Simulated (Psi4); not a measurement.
# Be3O3 ((BeO)3 ring): B3LYP/def2-SVP, part 2 of 2

Psi4 1.11. Earlier steps stand in the parts before.

### Step 3. The doublet cation

Contents of input.in:

```
memory 1600 mb

molecule m {
  1 2
  Be    -1.301580    -0.162320     0.079800
  O     -0.636430    -1.281570    -0.504670
  Be     0.750950    -0.947660    -0.516510
  O      1.503830     0.188080    -0.092760
  Be     0.550580     1.108890     0.436810
  O     -0.867340     1.094580     0.597320
  symmetry c1
}

set basis def2-SVP
set reference uks
set puream true
set e_convergence 1e-09
set d_convergence 1e-08
set scf_type pk
set dft_radial_points 99
set dft_spherical_points 590
set maxiter 200

e, wfn = gradient('b3lyp', return_wfn=True)
oeprop(wfn, 'QUADRUPOLE', 'WIBERG_LOWDIN_INDICES', 'LOWDIN_CHARGES', title='B3LYP')
```

Started as:

```
$ psi4 input.in input.out -n 1
```

input.out:

```text
Psi4 1.11 release

gradient() will perform analytic gradient computation.

   => Loading Basis Set <=

    Name: DEF2-SVP
    Role: ORBITAL
    Keyword: BASIS

         ---------------------------------------------------------
                                   SCF
                              UKS Reference
                        1 Threads,   1525 MiB Core
         ---------------------------------------------------------

  ==> Geometry <==

    Molecular point group: c1
    Full point group: C1

    Geometry (in Angstrom), charge = 1, multiplicity = 2:

       Center              X                  Y                   Z               Mass
    ------------   -----------------  -----------------  -----------------  -----------------
         BE          -1.301586785883    -0.162421453562     0.079811439716     9.012183065000
         O           -0.636436785883    -1.281671453562    -0.504658560284    15.994914619570
         BE           0.750943214117    -0.947761453562    -0.516498560284     9.012183065000
         O            1.503823214117     0.187978546438    -0.092748560284    15.994914619570
         BE           0.550573214117     1.108788546438     0.436821439716     9.012183065000
         O           -0.867346785883     1.094478546438     0.597331439716    15.994914619570

  Running in c1 symmetry.

  Rotational constants: A =      0.21458  B =      0.21416  C =      0.10718 [cm^-1]
  Rotational constants: A =   6432.89932  B =   6420.29039  C =   3213.29462 [MHz]
  Nuclear repulsion =  138.932662911041859

  Charge       = 1
  Multiplicity = 2
  Electrons    = 35
  Nalpha       = 18
  Nbeta        = 17

  ==> Algorithm <==

  SCF Algorithm Type is PK.
  DIIS enabled.
  MOM disabled.
  Fractional occupation disabled.
  Guess Type is SAD.
  Energy threshold   = 1.00e-09
  Density threshold  = 1.00e-08
  Integral threshold = 1.00e-12

  ==> Primary Basis <==

  Basis Set: DEF2-SVP
    Blend: DEF2-SVP
    Number of shells: 33
    Number of basis functions: 69
    Number of Cartesian functions: 72
    Spherical Harmonics?: true
    Max angular momentum: 2

  ==> DFT Potential <==

   => LibXC <=

    Version 7.1.2

   => Composite Functional: B3LYP <=

    B3LYP Hyb-GGA Exchange-Correlation Functional

    Deriv               =              1
    GGA                 =           TRUE
    Meta                =          FALSE

    Exchange Hybrid     =           TRUE
    MP2 Hybrid          =          FALSE

   => Exchange Functionals <=

    0.0800   Slater exchange
    0.7200         Becke 88

   => Exact (HF) Exchange <=

    0.2000               HF

   => Correlation Functionals <=

    0.1900   Vosko, Wilk & Nusair (VWN5_RPA)
    0.8100   Lee, Yang & Parr

   => LibXC Density Thresholds  <==

    XC_HYB_GGA_XC_B3LYP:  1.00E-15

   => Molecular Quadrature <=

    Radial Scheme          =       TREUTLER
    Pruning Scheme         =           NONE
    Nuclear Scheme         =       TREUTLER

    Blocking Scheme        =         OCTREE
    BS radius alpha        =              1
    Pruning alpha          =              1
    Radial Points          =             99
    Spherical Points       =            590
    Total Points           =         330816
    Total Blocks           =           2461
    Max Points             =            256
    Max Functions          =             68
    Weights Tolerance      =       1.00E-15

  ==> Integral Setup <==

  Using in-core PK algorithm.
   Calculation information:
      Number of atoms:                   6
      Number of AO shells:              33
      Number of primitives:             69
      Number of atomic orbitals:        72
      Number of basis functions:        69

      Integral cutoff                 1.00e-12
      Number of threads:                 1

  Performing in-core PK
  Using 5834640 doubles for integral storage.
  We computed 152410 shell quartets total.
  Whereas there are 157641 unique shell quartets.

  ==> DiskJK: Disk-Based J/K Matrices <==

    J tasked:                  Yes
    K tasked:                  Yes
    wK tasked:                  No
    Memory [MiB]:              588
    Schwarz Cutoff:          1E-12

  Cached 100.0% of DFT collocation blocks in 0.543 [GiB].

  Minimum eigenvalue in the overlap matrix is 4.6704366550E-03.
  Reciprocal condition number of the overlap matrix is 7.6871738943E-04.
    Using symmetric orthogonalization.

  ==> Pre-Iterations <==

  SCF Guess: Superposition of Atomic Densities via on-the-fly atomic UHF (no occupation information).

   -------------------------
    Irrep   Nso     Nmo
   -------------------------
     A         69      69
   -------------------------
    Total      69      69
   -------------------------

  ==> Iterations <==

                        Total Energy        Delta E     RMS |[F,P]|

   @UKS iter SAD:  -268.84829135478253   -2.68848e+02   0.00000e+00
   @UKS iter   1:  -269.06700933753223   -2.18718e-01   1.67509e-02 ADIIS/DIIS
   @UKS iter   2:  -267.06539510676186    2.00161e+00   3.24459e-02 ADIIS/DIIS
   @UKS iter   3:  -269.44792512788126   -2.38253e+00   8.47327e-03 ADIIS/DIIS
   @UKS iter   4:  -269.33307242300020    1.14853e-01   1.05490e-02 ADIIS/DIIS
   @UKS iter   5:  -269.56898930586124   -2.35917e-01   3.02506e-03 ADIIS/DIIS
   @UKS iter   6:  -269.56011738826231    8.87192e-03   3.70915e-03 ADIIS/DIIS
   @UKS iter   7:  -269.58932911308460   -2.92117e-02   8.31838e-04 ADIIS/DIIS
   @UKS iter   8:  -269.59081968982326   -1.49058e-03   2.63055e-04 ADIIS/DIIS
   @UKS iter   9:  -269.59102188574570   -2.02196e-04   1.38478e-04 ADIIS/DIIS
   @UKS iter  10:  -269.59110540423296   -8.35185e-05   2.05441e-04 ADIIS/DIIS
   @UKS iter  11:  -269.59112164170205   -1.62375e-05   2.18371e-04 ADIIS/DIIS
   @UKS iter  12:  -269.59100706878166    1.14573e-04   1.52028e-04 ADIIS/DIIS
   @UKS iter  13:  -269.59093796825260    6.91005e-05   1.09785e-04 ADIIS/DIIS
   @UKS iter  14:  -269.59094712972131   -9.16147e-06   9.53480e-05 DIIS
   @UKS iter  15:  -269.59096723872585   -2.01090e-05   2.35066e-05 DIIS
   @UKS iter  16:  -269.59096751724081   -2.78515e-07   1.34251e-05 DIIS
   @UKS iter  17:  -269.59096798946757   -4.72227e-07   4.70828e-06 DIIS
   @UKS iter  18:  -269.59096673842510    1.25104e-06   2.14037e-06 DIIS
   @UKS iter  19:  -269.59096650083757    2.37588e-07   9.93729e-07 DIIS
   @UKS iter  20:  -269.59096649275517    8.08240e-09   1.18313e-06 DIIS
   @UKS iter  21:  -269.59096648777694    4.97823e-09   3.66045e-07 DIIS
   @UKS iter  22:  -269.59096648757225    2.04693e-10   1.81470e-07 DIIS
   @UKS iter  23:  -269.59096648812380   -5.51552e-10   9.22842e-08 DIIS
   @UKS iter  24:  -269.59096649000725   -1.88345e-09   2.02112e-07 DIIS
   @UKS iter  25:  -269.59096649114753   -1.14028e-09   8.35041e-08 DIIS
   @UKS iter  26:  -269.59096649130066   -1.53136e-10   1.95803e-08 DIIS
   @UKS iter  27:  -269.59096649130089   -2.27374e-13   3.57151e-09 DIIS
  Energy and wave function converged.

  ==> Post-Iterations <==

   Electrons on quadrature grid:
      Nalpha   =   17.9999995335 ; deviation = -4.665e-07
      Nbeta    =   16.9999995081 ; deviation = -4.919e-07
      Ntotal   =   34.9999990416 ; deviation = -9.584e-07

   @Spin Contamination Metric:   1.543600562E-02
   @S^2 Expected:                7.500000000E-01
   @S^2 Observed:                7.654360056E-01
   @S   Expected:                5.000000000E-01
   @S   Observed:                5.000000000E-01

    Orbital Energies [Eh]
    ---------------------

    Alpha Occupied:

       1A    -19.416184     2A    -19.415980     3A    -19.304621
       4A     -4.332226     5A     -4.296248     6A     -4.296005
       7A     -1.251908     8A     -1.240379     9A     -1.136016
      10A     -0.714856    11A     -0.705409    12A     -0.685449
      13A     -0.682033    14A     -0.648116    15A     -0.621456
      16A     -0.612916    17A     -0.539403    18A     -0.533809

    Alpha Virtual:

      19A     -0.265719    20A     -0.222531    21A     -0.212173
      22A     -0.177974    23A     -0.150984    24A     -0.141843
      25A     -0.134360    26A     -0.065521    27A     -0.047452
      28A     -0.016531    29A     -0.009284    30A     -0.007649
      31A      0.007410    32A      0.020555    33A      0.042992
      34A      0.044274    35A      0.051424    36A      0.056788
      37A      0.067220    38A      0.207944    39A      0.223086
      40A      0.293930    41A      0.320220    42A      0.431937
      43A      0.708157    44A      0.754213    45A      0.760225
      46A      0.890479    47A      0.915620    48A      0.924617
      49A      0.998321    50A      1.012089    51A      1.154128
      52A      1.181038    53A      1.212959    54A      1.308784
      55A      2.260385    56A      2.294765    57A      2.296560
      58A      2.305379    59A      2.313895    60A      2.341050
      61A      2.370134    62A      2.458904    63A      2.460710
      64A      2.494330    65A      2.504683    66A      2.576484
      67A      2.720132    68A      2.754051    69A      2.841381

    Beta Occupied:

       1A    -19.402723     2A    -19.402540     3A    -19.304996
       4A     -4.333357     5A     -4.296314     6A     -4.296069
       7A     -1.216215     8A     -1.201841     9A     -1.136343
      10A     -0.702080    11A     -0.693032    12A     -0.673573
      13A     -0.619731    14A     -0.600858    15A     -0.599197
      16A     -0.537943    17A     -0.525843

    Beta Virtual:

      18A     -0.504181    19A     -0.265315    20A     -0.221770
      21A     -0.210881    22A     -0.164448    23A     -0.140403
      24A     -0.137382    25A     -0.132743    26A     -0.062459
      27A     -0.046856    28A     -0.016634    29A     -0.008459
      30A     -0.007599    31A      0.007901    32A      0.021279
      33A      0.044970    34A      0.046200    35A      0.051310
      36A      0.057937    37A      0.071158    38A      0.207390
      39A      0.225457    40A      0.299749    41A      0.322987
      42A      0.435208    43A      0.757479    44A      0.763383
      45A      0.787546    46A      0.900311    47A      0.928917
      48A      0.933719    49A      1.002540    50A      1.016888
      51A      1.158756    52A      1.196114    53A      1.223516
      54A      1.313908    55A      2.302351    56A      2.319963
      57A      2.332035    58A      2.341691    59A      2.341899
      60A      2.356238    61A      2.411910    62A      2.465337
      63A      2.466115    64A      2.519190    65A      2.524743
      66A      2.583537    67A      2.734815    68A      2.760529
      69A      2.844958

    Final Occupation by Irrep:
              A
    DOCC [    17 ]
    SOCC [     1 ]
    NA   [    18 ]
    NB   [    17 ]

  @UKS Final Energy:  -269.59096649130089

   => Energetics <=

    Nuclear Repulsion Energy =            138.9326629110418594
    One-Electron Energy =                -637.0650726087535531
    Two-Electron Energy =                 256.3589688878624884
    DFT Exchange-Correlation Energy =     -27.8175256814516771
    Empirical Dispersion Energy =           0.0000000000000000
    VV10 Nonlocal Energy =                  0.0000000000000000
    Total Energy =                       -269.5909664913008896

  UHF NO Occupations:
  HONO-2 :   16  A 1.9998134
  HONO-1 :   17  A 1.9929152
  HONO-0 :   18  A 1.0000000
  LUNO+0 :   19  A 0.0070848
  LUNO+1 :   20  A 0.0001866
  LUNO+2 :   21  A 0.0001591
  LUNO+3 :   22  A 0.0001096

Computation Completed

Properties will be evaluated at   0.000000,   0.000000,   0.000000 [a0]

Properties computed using the SCF density matrix

 Multipole Moments:

 ------------------------------------------------------------------------------------
     Multipole            Electronic (a.u.)      Nuclear  (a.u.)        Total (a.u.)
 ------------------------------------------------------------------------------------

 L = 1.  Multiply by 2.5417464519 to convert [e a0] to [Debye]
 Dipole X            :          0.4556339            0.0000675            0.4557014
 Dipole Y            :         -0.5798242            0.0013373           -0.5784869
 Dipole Z            :         -0.3121106           -0.0001288           -0.3122394
 Magnitude           :                                                    0.7998777

 ------------------------------------------------------------------------------------

	total time  =         37 seconds =       0.62 minutes

         ------------------------------------------------------------
                                   SCF GRAD
         ------------------------------------------------------------

  ==> Geometry <==

    Molecular point group: c1
    Full point group: C1

    Geometry (in Angstrom), charge = 1, multiplicity = 2:

       Center              X                  Y                   Z               Mass
    ------------   -----------------  -----------------  -----------------  -----------------
         BE          -1.301586785883    -0.162421453562     0.079811439716     9.012183065000
         O           -0.636436785883    -1.281671453562    -0.504658560284    15.994914619570
         BE           0.750943214117    -0.947761453562    -0.516498560284     9.012183065000
         O            1.503823214117     0.187978546438    -0.092748560284    15.994914619570
         BE           0.550573214117     1.108788546438     0.436821439716     9.012183065000
         O           -0.867346785883     1.094478546438     0.597331439716    15.994914619570

  Nuclear repulsion =  138.932662911041859

  ==> Basis Set <==

  Basis Set: DEF2-SVP
    Blend: DEF2-SVP
    Number of shells: 33
    Number of basis functions: 69
    Number of Cartesian functions: 72
    Spherical Harmonics?: true
    Max angular momentum: 2

  ==> DirectJKGrad: Integral-Direct SCF Gradients <==

    Gradient:                    1
    J tasked:                  Yes
    K tasked:                  Yes
    wK tasked:                  No
    Integrals threads:           1
    Schwarz Cutoff:          1E-12

  ==> DFT Potential <==

   => LibXC <=

    Version 7.1.2

   => Composite Functional: B3LYP <=

    B3LYP Hyb-GGA Exchange-Correlation Functional

    Deriv               =              1
    GGA                 =           TRUE
    Meta                =          FALSE

    Exchange Hybrid     =           TRUE
    MP2 Hybrid          =          FALSE

   => Exchange Functionals <=

    0.0800   Slater exchange
    0.7200         Becke 88

   => Exact (HF) Exchange <=

    0.2000               HF

   => Correlation Functionals <=

    0.1900   Vosko, Wilk & Nusair (VWN5_RPA)
    0.8100   Lee, Yang & Parr

   => LibXC Density Thresholds  <==

    XC_HYB_GGA_XC_B3LYP:  1.00E-15

   => Molecular Quadrature <=

    Radial Scheme          =       TREUTLER
    Pruning Scheme         =           NONE
    Nuclear Scheme         =       TREUTLER

    Blocking Scheme        =         OCTREE
    BS radius alpha        =              1
    Pruning alpha          =              1
    Radial Points          =             99
    Spherical Points       =            590
    Total Points           =         330816
    Total Blocks           =           2461
    Max Points             =            256
    Max Functions          =             68
    Weights Tolerance      =       1.00E-15

  -Total Gradient:
     Atom            X                  Y                   Z
    ------   -----------------  -----------------  -----------------
       1        0.043235592824    -0.044342299632    -0.025189100875
       2        0.004250426654     0.061088028233     0.027228863343
       3       -0.023941394598     0.030532635771     0.016490493114
       4       -0.063874998957     0.014027216951     0.013970727505
       5        0.032845885561    -0.051643628903    -0.027246248874
       6        0.007487233396    -0.009655993873    -0.005252280317

	total time  =          5 seconds =       0.08 minutes

Properties will be evaluated at   0.000000,   0.000000,   0.000000 [a0]

Properties computed using the B3LYP density matrix

 Multipole Moments:

 ------------------------------------------------------------------------------------
     Multipole            Electronic (a.u.)      Nuclear  (a.u.)        Total (a.u.)
 ------------------------------------------------------------------------------------

 L = 1.  Multiply by 2.5417464519 to convert [e a0] to [Debye]
 Dipole X            :          0.4556339            0.0000675            0.4557014
 Dipole Y            :         -0.5798242            0.0013373           -0.5784869
 Dipole Z            :         -0.3121106           -0.0001288           -0.3122394
 Magnitude           :                                                    0.7998777

 L = 2.  Multiply by 1.3450342976 to convert [e a0^2] to [Debye ang]
 Quadrupole XX       :       -149.2357321          134.2552923          -14.9804397
 Quadrupole XY       :         -4.4951335            5.8330299            1.3378964
 Quadrupole XZ       :         13.4382953          -13.1988807            0.2394146
 Quadrupole YY       :       -129.1144887          112.9291603          -16.1853284
 Quadrupole YZ       :        -49.6580079           50.3830581            0.7250502
 Quadrupole ZZ       :        -42.1920384           24.3422122          -17.8498262
 Traceless XX        :        -42.3883124           43.7464041            1.3580917
 Traceless YY        :        -22.2670690           22.4202721            0.1532031
 Traceless ZZ        :         64.6553813          -66.1666761           -1.5112948

 ------------------------------------------------------------------------------------
  Lowdin Charges: (a.u.)
   Center  Symbol    Alpha    Beta     Spin     Total
       1    BE     1.69219  1.67917  0.01302  0.62864
       2     O     4.38147  3.84242  0.53905 -0.22389
       3    BE     1.63907  1.73090 -0.09183  0.63002
       4     O     4.38163  3.84177  0.53986 -0.22340
       5    BE     1.69221  1.67957  0.01264  0.62822
       6     O     4.21342  4.22617 -0.01275 -0.43959

  Total alpha = 18.00000, Total beta = 17.00000, Total charge =  1.00000

  Wiberg Bond Indices using Orthogonal Lowdin Orbitals:

  Total Bond Index:
  Irrep: 1 Size: 6 x 6

                 1                   2                   3                   4                   5

    1     0.00000000000000     0.90478788387679     0.09399913210209     0.05656733334584     0.13747633652742
    2     0.90478788387679     0.00000000000000     1.06764881191667     0.33274498111768     0.05650371305537
    3     0.09399913210209     1.06764881191667     0.00000000000000     1.06730783990119     0.09408674792442
    4     0.05656733334584     0.33274498111768     1.06730783990119     0.00000000000000     0.90484229090976
    5     0.13747633652742     0.05650371305537     0.09408674792442     0.90484229090976     0.00000000000000
    6     1.17986156192918     0.06910180489061     0.04474228408856     0.06851457092427     1.18043386896252

                 6

    1     1.17986156192918
    2     0.06910180489061
    3     0.04474228408856
    4     0.06851457092427
    5     1.18043386896252
    6     0.00000000000000

  Alpha Contribution:
  Irrep: 1 Size: 6 x 6

                 1                   2                   3                   4                   5

    1     0.00000000000000     0.47666374098878     0.04336960611976     0.01894750890220     0.06237552982553
    2     0.47666374098878     0.00000000000000     0.50606495431838     0.02673403140560     0.01899839101889
    3     0.04336960611976     0.50606495431838     0.00000000000000     0.50599454103583     0.04341054903575
    4     0.01894750890220     0.02673403140560     0.50599454103583     0.00000000000000     0.47658297853804
    5     0.06237552982553     0.01899839101889     0.04341054903575     0.47658297853804     0.00000000000000
    6     0.59518047676939     0.03366747322794     0.02129583744436     0.03358725145110     0.59520832916315

                 6

    1     0.59518047676939
    2     0.03366747322794
    3     0.02129583744436
    4     0.03358725145110
    5     0.59520832916315
    6     0.00000000000000

  Beta Contribution:
  Irrep: 1 Size: 6 x 6

                 1                   2                   3                   4                   5

    1     0.00000000000000     0.42812414288801     0.05062952598233     0.03761982444364     0.07510080670190
    2     0.42812414288801     0.00000000000000     0.56158385759829     0.30601094971208     0.03750532203649
    3     0.05062952598233     0.56158385759829     0.00000000000000     0.56131329886536     0.05067619888867
    4     0.03761982444364     0.30601094971208     0.56131329886536     0.00000000000000     0.42825931237172
    5     0.07510080670190     0.03750532203649     0.05067619888867     0.42825931237172     0.00000000000000
    6     0.58468108515979     0.03543433166267     0.02344644664420     0.03492731947317     0.58522553979937

                 6

    1     0.58468108515979
    2     0.03543433166267
    3     0.02344644664420
    4     0.03492731947317
    5     0.58522553979937
    6     0.00000000000000

  Atomic Valences:

 #  #
 Irrep: 1
      1:    2.372692247781319
      2:    2.430787194857122
      3:    2.367784815932926
      4:    2.429977016198748
      5:    2.373342957379504
      6:    2.542654090795146

    Psi4 run time: 0:00:41.44
```

Wall time 43 s (1 thread of AMD EPYC 7R43 (Zen 3), shared host); peak memory 0.82 GiB.

### Step 4. Summary of results

What follows sums up all 2 parts.

Level: B3LYP/def2-SVP.

| quantity | value |
| --- | --- |
| singlet Be3O3: total energy | -269.99456 Eh |
| singlet Be3O3: dipole moment | 0.01 D |
| singlet Be3O3: HOMO energy | -8.32 eV |
| singlet Be3O3: LUMO energy | -1.62 eV |
| singlet Be3O3: HOMO–LUMO gap | 6.70 eV |
| singlet Be3O3: largest force on an atom | 2.294 eV/Å |
| doublet cation: total energy | -269.59097 Eh |
| doublet cation: HOMO energy (highest over α and β) | -14.31 eV |
| doublet cation: LUMO energy (lowest over α and β) | -13.72 eV |
| doublet cation: ⟨S²⟩ | 0.765 |
| doublet cation: largest force on an atom | 3.446 eV/Å |
| vertical ionisation energy (to the doublet cation) | 10.982 eV |

The vertical ionisation energy comes to 10.98 eV (1060 kJ/mol). The largest force (singlet Be3O3) is 2.29 eV/Å: the shape isn't a stationary point for this species at this level. −ε(HOMO) before ionisation, 8.32 eV, is 2.66 eV below this ionisation energy.
